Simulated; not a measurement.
**TiCl2: magnetic order and moments**

This session on TiCl2 sets out to test the held total moment.

Computed with an electronic-structure code (DFT PBEsol, scalar-relativistic, plane waves, PAW, unless a step's input says otherwise).

### Step 1. Starting point

The structure is tetragonal, space group P4_2/mnm (No. 136). Conventional cell: a = 5.941 Å, b = 5.941 Å, c = 3.516 Å, α = 90.00°, β = 90.00°, γ = 90.00°. Ti (site symmetry mmm) is surrounded by 6 Cl at 2.47 Å. Around Cl (site symmetry m2m) lie 3 Ti at 2.47 Å.

Structure file:

```cif
data_structure
_symmetry_space_group_name_H-M 'P 1'
_symmetry_Int_Tables_number 1
_cell_length_a 5.9407
_cell_length_b 5.9407
_cell_length_c 3.5156
_cell_angle_alpha 90.000
_cell_angle_beta 90.000
_cell_angle_gamma 90.000
_cell_volume 124.07
loop_
_atom_site_label
_atom_site_type_symbol
_atom_site_fract_x
_atom_site_fract_y
_atom_site_fract_z
_atom_site_occupancy
Ti1 Ti 0.00000 0.00000 0.00000 1
Ti2 Ti 0.50000 0.50000 0.50000 1
Cl1 Cl 0.29395 0.29395 0.00000 1
Cl2 Cl 0.70605 0.70605 0.00000 1
Cl3 Cl 0.79395 0.20605 0.50000 1
Cl4 Cl 0.20605 0.79395 0.50000 1
```

This cell was relaxed beforehand with the same method: volume 20.68 Å³/atom, gap on the mesh none (metal), site moments up to 1.4 μB.

The structure is invented: a known structure type filled with these elements, not a reported compound.

### Step 2. Held total moment: 0 μB

Input file input.yaml:

```yaml
crystal:
  lattice:
    - [5.9407393171, 0.0, 0.0]
    - [0.0, 5.9407393171, 0.0]
    - [0.0, 0.0, 3.5155749915]
  atoms:
    - { symbol: Ti, position: [0.0, 0.0, 0.0] }
    - { symbol: Ti, position: [0.5, 0.5, 0.5] }
    - { symbol: Cl, position: [0.2939519417, 0.2939519417, 0.0] }
    - { symbol: Cl, position: [0.7060480583, 0.7060480583, 0.0] }
    - { symbol: Cl, position: [0.7939519417, 0.2060480583, 0.5] }
    - { symbol: Cl, position: [0.2060480583, 0.7939519417, 0.5] }
basis:
  ecutwfc: 420
kpoints:
  mp_grid: { grid: [6, 6, 10] }
hamiltonian:
  xc: pbesol
scf:
  occupations: { method: gaussian, width: 0.1 }
  lower_state_search: "off"
output:
  forces: true
  stress: true
  eigenvalues: true
magnetization:
  spin_polarized: true
  initial_magnetization: 0.0
  spin_locking: { lock_magnetization: hard }
```

Run with:

```sh
> dft run input.yaml --threads 1 --pin off --max-ram 2560MiB --backend cpu --events-out ev --progress --plain --runs-dir out
```

What it wrote, shortened:

```text
Warning: output.stress: scf.convergence.dr2_threshold = 1e-7 eV (the SCF's general default) is looser than the 6e-10 eV advised for a printed stress (1e-10 eV for each atom of the cell: 6). What an SCF threshold leaves in a stress goes as its square root, and in the free energy as the [...]
Warning: RAYON_NUM_THREADS=1 ignored (pool sized by the plan → 1); use --threads N
[...]
Pseudopotentials: kind: paw
Pseudopotential: Ti, paw, valence charge 12, recommended cutoff 420 eV (normal), Ti.paw
Pseudopotential: Cl, paw, valence charge 7, recommended cutoff 420 eV (normal), Cl.paw
Functional definition: PBEsol
[...]
Crystal: 6 atoms, lattice volume = 124.073 Å³
Basis set: ecut = 420 eV, 2411 PW (Γ), exchange–correlation on 80×80×48 points (8 copies of the dense FFT grid, shifted against one another)
[...]
Per-site moments (μB) at R_I (Å): [(0.0, 1.0176760243609753), (0.0, 1.0176760243609753), (0.0, 1.0176760243609753), (0.0, 1.0176760243609753), (0.0, 1.0176760243609753), (0.0, 1.0176760243609753)]
Free energy (F): -9198.929680 eV
[...]
E sigma→0 (E₀):  -9198.912501 eV
Entropy (-TS):   -0.034359 eV (-5.726 meV/atom)
Fermi energy:    8.390319 (↑ 8.390319, ↓ 8.390319) eV
[...]
--- Forces (eV/Å), atoms counted from 1 ---
  atom   1  Ti     0.00000000    -0.00000000     0.00000000
  atom   2  Ti     0.00000000     0.00000000     0.00000000
  atom   3  Cl    -0.11211105    -0.11211105     0.00000000
  atom   4  Cl     0.11211105     0.11211105     0.00000000
  atom   5  Cl    -0.11211105     0.11211105     0.00000000
  atom   6  Cl     0.11211105    -0.11211105     0.00000000
[...]
--- Stress (GPa, compression-positive) ---
       -1.938678       0.000000       0.000000
        0.000000      -1.938678       0.000000
        0.000000       0.000000      -7.611451
  P = ⅓ Tr σ = -3.8296 GPa (-38.296 kbar)
--- Band table (eV; the first three rows and the last of 120) ---
[...]
```

Wall time 15 s (1 thread of Arm Neoverse V2, shared host); peak memory 0.55 GiB.

Read-out: -1533.1521 eV/atom at zero smearing, pressure -3.83 GPa, largest force 0.159 eV/Å and no gap on the mesh. The log warns that no starting moments were given.

### Step 3. Held total moment set to 0.5 μB

input.yaml: that of step 2 with these lines changed.

```diff
@@ -27,3 +27,3 @@
   spin_polarized: true
-  initial_magnetization: 0.0
+  initial_magnetization: 0.5
   spin_locking: { lock_magnetization: hard }
```

Run with:

```sh
> dft run input.yaml --threads 1 --pin off --max-ram 2560MiB --backend cpu --events-out ev --progress --plain --runs-dir out
```

What it wrote, shortened:

```text
Warning: output.stress: scf.convergence.dr2_threshold = 1e-7 eV (the SCF's general default) is looser than the 6e-10 eV advised for a printed stress (1e-10 eV for each atom of the cell: 6). What an SCF threshold leaves in a stress goes as its square root, and in the free energy as the [...]
Warning: RAYON_NUM_THREADS=1 ignored (pool sized by the plan → 1); use --threads N
[...]
[... 3 set-up lines as earlier in the session ...]
[...]
--- Forces (eV/Å), atoms counted from 1 ---
  atom   1  Ti     0.00000000    -0.00000000     0.00000000
  atom   2  Ti     0.00000000     0.00000000     0.00000000
  atom   3  Cl    -0.07920714    -0.07920714     0.00000000
  atom   4  Cl     0.07920714     0.07920714     0.00000000
  atom   5  Cl    -0.07920714     0.07920714     0.00000000
  atom   6  Cl     0.07920714    -0.07920714     0.00000000
[...]
--- Stress (GPa, compression-positive) ---
       -1.820127       0.000000       0.000000
        0.000000      -1.820127       0.000000
        0.000000       0.000000      -6.886154
  P = ⅓ Tr σ = -3.5088 GPa (-35.088 kbar)
--- Band table (eV; the first three rows and the last of 120) ---
[...]
```

Run time: 44 s. Hardware: 1 thread of Arm Neoverse V2, shared host; peak memory 0.6 GiB.

Read-out: -1533.1565 eV/atom at zero smearing, pressure -3.51 GPa, largest force 0.112 eV/Å and no gap on the mesh. Site moments in spheres: Ti +0.18 (×2) μB; cell moment 0.50 μB.

### Step 4. Held total moment set to 1 μB

input.yaml: that of step 3 with these lines changed.

```diff
@@ -27,3 +27,3 @@
   spin_polarized: true
-  initial_magnetization: 0.5
+  initial_magnetization: 1.0
   spin_locking: { lock_magnetization: hard }
```

Run with:

```sh
> dft run input.yaml --threads 1 --pin off --max-ram 2560MiB --backend cpu --events-out ev --progress --plain --runs-dir out
```

What it wrote:

```text
Warning: output.stress: scf.convergence.dr2_threshold = 1e-7 eV (the SCF's general default) is looser than the 6e-10 eV advised for a printed stress (1e-10 eV for each atom of the cell: 6). What an SCF threshold leaves in a stress goes as its square root, and in the free energy as the threshold itself, and one threshold admits the most on a small cell: of the crystals measured, under no hybrid functional and no lock of the moments, on runs that ended without the residual-converged pass, on stresses that held no estimate of that error, the worst erred by over 100 MPa in a component at 1e-7 eV an atom and by under 5 at 1e-10. Set scf.convergence.dr2_threshold to 6e-10 eV or tighter. The threshold is an SCF's pass mark: one that does not reach it within its budget of iterations ends unconverged, or closes short of it on a stop that the run arms, and scf.convergence.dr2_threshold's page says what that costs each kind of run
Warning: RAYON_NUM_THREADS=1 ignored (pool sized by the plan → 1); use --threads N
Engine: dft, aarch64-unknown-linux-gnu
[... 4 set-up lines as earlier in the session ...]
  exchange = pbesol_x
  correlation = pbesol_c
Crystal: 6 atoms, lattice volume = 124.073 Å³
Basis set: ecut = 420 eV, 2411 PW (Γ), exchange–correlation on 80×80×48 points (8 copies of the dense FFT grid, shifted against one another)
Bands: 33, of which v1, the nominal top of the filled ones, is band 26 counted from 1 (25 counted from 0)
Symmetry: 16 space group operations
Space group: P42/mnm (ITA 136), of the structure as read, at distance tolerance 5.0e-5 Å
Magnetic group: BNS 136.495 (UNI 1155), of the structure as read, at distance tolerance 5.0e-5 Å
k-points: 60 of 360
Non-local potential: Ti, projectors of the file, l = 0: 3, l = 1: 2, l = 2: 3, l = 3: 1
Non-local potential: Cl, projectors of the file, l = 0: 2, l = 1: 2, l = 2: 2
PAW form: soft (Blöchl's): semilocal exchange-correlation on the pseudo side does not see the compensation charge
PAW frozen core: Ti, regenerated for the run's functional, and the local potential with it (the file was generated under x = pbe(κ = 0.804, μ = 0.2195149727645171), c = pbe(β = 0.06672455060314922))
PAW frozen core: Cl, regenerated for the run's functional, and the local potential with it (the file was generated under x = pbe(κ = 0.804, μ = 0.2195149727645171), c = pbe(β = 0.06672455060314922))
PAW one-centre angular grid: Ti, 590 points (default); XC on 64 Gauss nodes
PAW one-centre angular grid: Cl, 110 points (default); XC on 64 Gauss nodes
Initial density: superposition of atomic densities (chi_scale 0.1, normalization cell, long waves kept (reshape's long-wave potential 0.00 eV rms))
Starting moments: Σ|m| = 1 μB on 6 of 6 sites
Initial wavefunctions: pseudopotential atomic-orbital guess
Functional: x = pbesol(κ = 0.804, μ = 0.12345679012345678), c = pbesol(β = 0.046)
SCF iter   1: F=—  HF=-9206.211419 eV  |F-HF|=—  |Δ(HF+E_count)|=         —  Δρ=8.69e-2 (↑8.69e-2 ↓7.12e-2)  dr2=5.43e1  dr2_m=8.65e-2  M=1.000 μB ∫|m|=1.000 μB  β_m=0.30  ethr=3.10e-3  ⟨swp⟩=6.6  Hψ=17081  notcnv=0
preconditioner: auto → Kerker (q_TF=auto, 2.360 Å⁻¹)  [metal: Δε(μ)=0.001 eV  Ē_g=6.034 eV  σ=0.100 eV  W_gap=0.00  n_scr=30 (ndim 8)  ℏωp=20.0 eV  f_vac=0.004  D(μ)=9.66/eV (n_scr^D=104)]
spin=Collinear: Kerker preconditioning applied to the charge; magnetization (m = ρ↑ − ρ↓) channel mixes plain (no charge-response kernel on spin).
SCF iter   2: F=—  HF=-9199.481083 eV  |F-HF|=—  |Δ(HF+E_count)|=    6.73e0  Δρ=2.03e-2 (↑2.03e-2 ↓1.31e-2)  dr2=2.24e0  dr2_m=6.07e-2  M=1.000 μB ∫|m|=1.000 μB  β_m=0.32  ethr=3.10e-3  ⟨swp⟩=3.0  Hψ=9706  notcnv=0  defer=84
SCF iter   3: F=—  HF=-9199.182126 eV  |F-HF|=—  |Δ(HF+E_count)|=   2.99e-1  Δρ=1.28e-2 (↑1.28e-2 ↓9.74e-3)  dr2=9.43e-1  dr2_m=3.05e-2  M=1.000 μB ∫|m|=1.002 μB  β_m=0.61  ethr=3.10e-3  ⟨swp⟩=2.1  Hψ=5469  notcnv=0  defer=82
SCF iter   4: F=—  HF=-9198.987621 eV  |F-HF|=—  |Δ(HF+E_count)|=   1.95e-1  Δρ=4.31e-3 (↑4.31e-3 ↓3.64e-3)  dr2=1.03e-1  dr2_m=1.80e-3  M=1.000 μB ∫|m|=1.039 μB  β_m=0.80  ethr=1.81e-3  ⟨swp⟩=3.6  Hψ=8399  notcnv=0  defer=88
SCF iter   5: F=—  HF=-9198.979492 eV  |F-HF|=—  |Δ(HF+E_count)|=   8.13e-3  Δρ=1.84e-3 (↑1.84e-3 ↓1.15e-3)  dr2=1.31e-2  dr2_m=1.11e-3  M=1.000 μB ∫|m|=1.054 μB  β_m=0.90  ethr=1.97e-4  ⟨swp⟩=2.6  Hψ=7232  notcnv=0  defer=90
SCF iter   6: F=—  HF=-9198.986893 eV  |F-HF|=—  |Δ(HF+E_count)|=   7.40e-3  Δρ=1.01e-3 (↑9.64e-4 ↓1.01e-3)  dr2=5.39e-3  dr2_m=2.35e-4  M=1.000 μB ∫|m|=1.078 μB  β_m=0.95  ethr=2.52e-5  ⟨swp⟩=2.1  Hψ=6417  notcnv=0  defer=90
SCF iter   7: F=—  HF=-9198.987764 eV  |F-HF|=—  |Δ(HF+E_count)|=   8.70e-4  Δρ=5.53e-4 (↑5.53e-4 ↓4.29e-4)  dr2=1.12e-3  dr2_m=6.73e-5  M=1.000 μB ∫|m|=1.094 μB  β_m=0.96  ethr=1.04e-5  ⟨swp⟩=2.4  Hψ=6024  notcnv=0  defer=90
SCF iter   8: F=—  HF=-9198.987768 eV  |F-HF|=—  |Δ(HF+E_count)|=   3.93e-6  Δρ=1.76e-4 (↑8.92e-5 ↓1.76e-4)  dr2=5.61e-5  dr2_m=1.15e-5  M=1.000 μB ∫|m|=1.101 μB  β_m=0.98  ethr=2.15e-6  ⟨swp⟩=2.2  Hψ=6485  notcnv=0  defer=90
SCF iter   9: F=—  HF=-9198.987806 eV  |F-HF|=—  |Δ(HF+E_count)|=   3.85e-5  Δρ=3.72e-5 (↑3.72e-5 ↓3.25e-5)  dr2=1.96e-6  dr2_m=8.97e-7  M=1.000 μB ∫|m|=1.104 μB  β_m=0.99  ethr=1.08e-7  ⟨swp⟩=2.0  Hψ=7024  notcnv=0  defer=90
SCF iter  10: F=—  HF=-9198.987809 eV  |F-HF|=—  |Δ(HF+E_count)|=   3.20e-6  Δρ=1.94e-5 (↑1.19e-5 ↓1.94e-5)  dr2=1.81e-7  dr2_m=2.02e-7  M=1.000 μB ∫|m|=1.104 μB  β_m=1.00  ethr=3.77e-9  ⟨swp⟩=2.0  Hψ=6987  notcnv=0  defer=90
iter 11 did not close the SCF: its close was put off for a magnetic moment that had not settled (scf_convergence_deferred on its scf_iter line)
SCF iter  11: F=-9198.987810 eV  HF=-9198.987810 eV  |F-HF|=6.59e-8  |Δ(HF+E_count)|=   6.59e-7  Δρ=6.23e-6 (↑6.23e-6 ↓3.20e-6)  dr2=6.37e-8  dr2_m=1.73e-8  M=1.000 μB ∫|m|=1.105 μB  β_m=1.00  ethr=1.92e-10  ⟨swp⟩=9.1  Hψ=17285  notcnv=0
iter 12 did not close the SCF: its close was put off for a magnetic moment that had not settled (scf_convergence_deferred on its scf_iter line)
SCF iter  12: F=-9198.987810 eV  HF=-9198.987810 eV  |F-HF|=9.90e-9  |Δ(HF+E_count)|=   1.04e-7  Δρ=3.41e-6 (↑3.41e-6 ↓1.54e-6)  dr2=9.07e-9  dr2_m=5.54e-9  M=1.000 μB ∫|m|=1.105 μB  β_m=1.00  ethr=1.23e-10  ⟨swp⟩=1.9  Hψ=12994  notcnv=0
SCF iter  13: F=-9198.987810 eV  HF=-9198.987810 eV  |F-HF|=3.64e-10  |Δ(HF+E_count)|=   2.30e-8  Δρ=8.30e-7 (↑8.30e-7 ↓4.43e-7)  dr2=1.05e-9  dr2_m=2.50e-10  M=1.000 μB ∫|m|=1.105 μB  ethr=1.74e-11  ⟨swp⟩=1.0  Hψ=11533  notcnv=0
SCF 1 converged in 13 iterations: F = -9198.987810 eV  dr2 = 1.05e-9
SCF converged after 13 iterations
Stability checked in part: among states of this total moment the steps that led to this state did not find it unstable. No probe was made; neither looks for a lower state of another moment (fixed_total_moment; see scf.lower_state_search)
Magnetization: 1.0000 μB (26.5000 up, 25.5000 down)
Absolute magnetization: 1.1201 μB (∫|ρ↑−ρ↓|, with the PAW one-centre terms)
Spin contamination: 0.1286 ħ² per cell (⟨S²⟩ above its minimum at these occupations)
Per-site moments (μB) at R_I (Å): [(0.3663749276595706, 1.0176760243609753), (0.36637492765957064, 1.0176760243609753), (0.0028524841878411014, 1.0176760243609753), (0.0028524841878410914, 1.0176760243609753), (0.002852484187841155, 1.0176760243609753), (0.0028524841878411035, 1.0176760243609753)]
Free energy (F): -9198.987810 eV
Harris-Foulkes:  -9198.987810 eV  (|F-HF|=3.64e-10)
Internal energy: -9198.958617 eV  (E = F + TS)
E sigma→0 (E₀):  -9198.973214 eV
Entropy (-TS):   -0.029193 eV (-4.866 meV/atom)
Fermi energy:    8.384879 (↑ 8.315675, ↓ 8.454083) eV
--- Per-component energies (eV) ---
  E_band       = -481.644593
  E_kinetic    = 1189.252353
  E_local      = -3313.545419  (includes V_loc(G=0)·N_el)
  E_nonlocal   = 139.816601
  E_hartree    = 1281.601758
  E_xc         = -615.854307
  E_vxc        = -726.894882  (∫ρ·V_xc dr)
  E_paw        = -4614.744803  (= ΣΔE_a)
  E_vpaw       = -333.476345  (= ΣTr[D̂ρ^β])
  E_aug_tail   = 0.000588  (compensation charges beyond the density's cutoff)
  E_ewald      = -3266.077885
  E_core_change = 0.592497  (= ΣΔE_core)
  E_smearing   = -0.029193  (= −TS)
  E_closure    = -0.000000  (closes the sum)
  Σ components = -9198.987810   (vs F -9198.987810, Δ=0.00e0)
--- Forces (eV/Å), atoms counted from 1 ---
  atom   1  Ti     0.00000000    -0.00000000     0.00000000
  atom   2  Ti     0.00000000     0.00000000     0.00000000
  atom   3  Cl    -0.06666025    -0.06666025     0.00000000
  atom   4  Cl     0.06666025     0.06666025     0.00000000
  atom   5  Cl    -0.06666025     0.06666025     0.00000000
  atom   6  Cl     0.06666025    -0.06666025     0.00000000
  max |Σ_I F_I| component: 1.39e-17 eV/Å
--- Stress (GPa, compression-positive) ---
       -1.810840       0.000000       0.000000
        0.000000      -1.810840       0.000000
        0.000000       0.000000      -6.326078
  P = ⅓ Tr σ = -3.3159 GPa (-33.159 kbar)
--- Band table (eV; the first three rows and the last of 120) ---
  k-point 0 ↑: bands = ["-49.2755", "-49.2749", "-25.7848", "-25.7848", "-25.6764", "-25.6743", "-25.6051", "-25.6051", "-9.7247", "-8.8428", "-8.8428", "-8.7811", "0.0111", "1.3801", "1.6750", "2.0341", "2.0341", "2.8409", "2.8409", "3.1190", "4.1565", "4.1565", "4.2051", "4.6036", "7.4089", "7.5650", "8.1914", "8.1914", "8.2441", "9.1801", "9.7039", "10.3136", "10.3136"]
  k-point 1 ↑: bands = ["-49.2750", "-49.2744", "-25.7842", "-25.7842", "-25.6837", "-25.6817", "-25.6036", "-25.6036", "-9.6717", "-8.8359", "-8.8359", "-8.7657", "0.0968", "1.4585", "1.7019", "1.9887", "1.9887", "2.8246", "2.8246", "2.8621", "3.8796", "4.0684", "4.0684", "4.5557", "7.5989", "7.7140", "8.1933", "8.1933", "8.2177", "9.2722", "9.6535", "10.2164", "10.2164"]
  k-point 2 ↑: bands = ["-49.2739", "-49.2734", "-25.7827", "-25.7827", "-25.7029", "-25.7013", "-25.5995", "-25.5995", "-9.5229", "-8.8178", "-8.8178", "-8.7321", "0.3394", "1.6892", "1.7592", "1.8881", "1.8881", "2.3009", "2.7724", "2.7724", "3.1496", "3.8254", "3.8254", "4.3922", "8.0064", "8.0743", "8.1757", "8.2440", "8.2440", "9.4842", "9.5021", "10.1293", "10.1293"]
  k-point 59 ↓: bands = ["-48.8918", "-48.8918", "-25.4486", "-25.4486", "-25.3241", "-25.3241", "-25.2129", "-25.2129", "-8.8186", "-8.8186", "-8.7969", "-8.7969", "0.7087", "0.7087", "1.2666", "1.2666", "2.3974", "2.3974", "2.4172", "2.4172", "3.6494", "3.6494", "3.9718", "3.9718", "8.4716", "8.4716", "8.8147", "8.8147", "9.5810", "9.5810", "10.1990", "10.1990", "10.6770"]
```

Run time: 36 s. Hardware: 1 thread of Arm Neoverse V2, shared host; peak memory 0.6 GiB.

Read-out: -1533.1622 eV/atom at zero smearing, pressure -3.32 GPa, largest force 0.094 eV/Å and no gap on the mesh. Site moments in spheres: Ti +0.37 (×2) μB; cell moment 1.00 μB.

### Step 5. Held total moment set to 1.5 μB

input.yaml: that of step 4 with these lines changed.

```diff
@@ -27,3 +27,3 @@
   spin_polarized: true
-  initial_magnetization: 1.0
+  initial_magnetization: 1.5
   spin_locking: { lock_magnetization: hard }
```

Run with:

```sh
> dft run input.yaml --threads 1 --pin off --max-ram 2560MiB --backend cpu --events-out ev --progress --plain --runs-dir out
```

What it wrote, shortened:

```text
[...]
SCF converged after 12 iterations
Stability checked in part: among states of this total moment the steps that led to this state did not find it unstable. No probe was made; neither looks for a lower state of another moment (fixed_total_moment; see scf.lower_state_search)
Magnetization: 1.5000 μB (26.7500 up, 25.2500 down)
Absolute magnetization: 1.5585 μB (∫|ρ↑−ρ↓|, with the PAW one-centre terms)
[...]
  atom   3  Cl    -0.05106019    -0.05106019     0.00000000
  atom   4  Cl     0.05106019     0.05106019     0.00000000
  atom   5  Cl    -0.05106019     0.05106019     0.00000000
  atom   6  Cl     0.05106019    -0.05106019     0.00000000
[...]
--- Stress (GPa, compression-positive) ---
       -1.706789       0.000000       0.000000
        0.000000      -1.706789       0.000000
        0.000000       0.000000      -5.716536
  P = ⅓ Tr σ = -3.0434 GPa (-30.434 kbar)
--- Band table (eV; the first three rows and the last of 120) ---
[...]
```

Run time: 33 s. Hardware: 1 thread of Arm Neoverse V2, shared host; peak memory 0.6 GiB.

Read-out: -1533.1682 eV/atom at zero smearing, pressure -3.04 GPa, largest force 0.072 eV/Å and no gap on the mesh. Site moments in spheres: Ti +0.55 (×2) μB; cell moment 1.50 μB.

(Continued in part 2 of 3.)
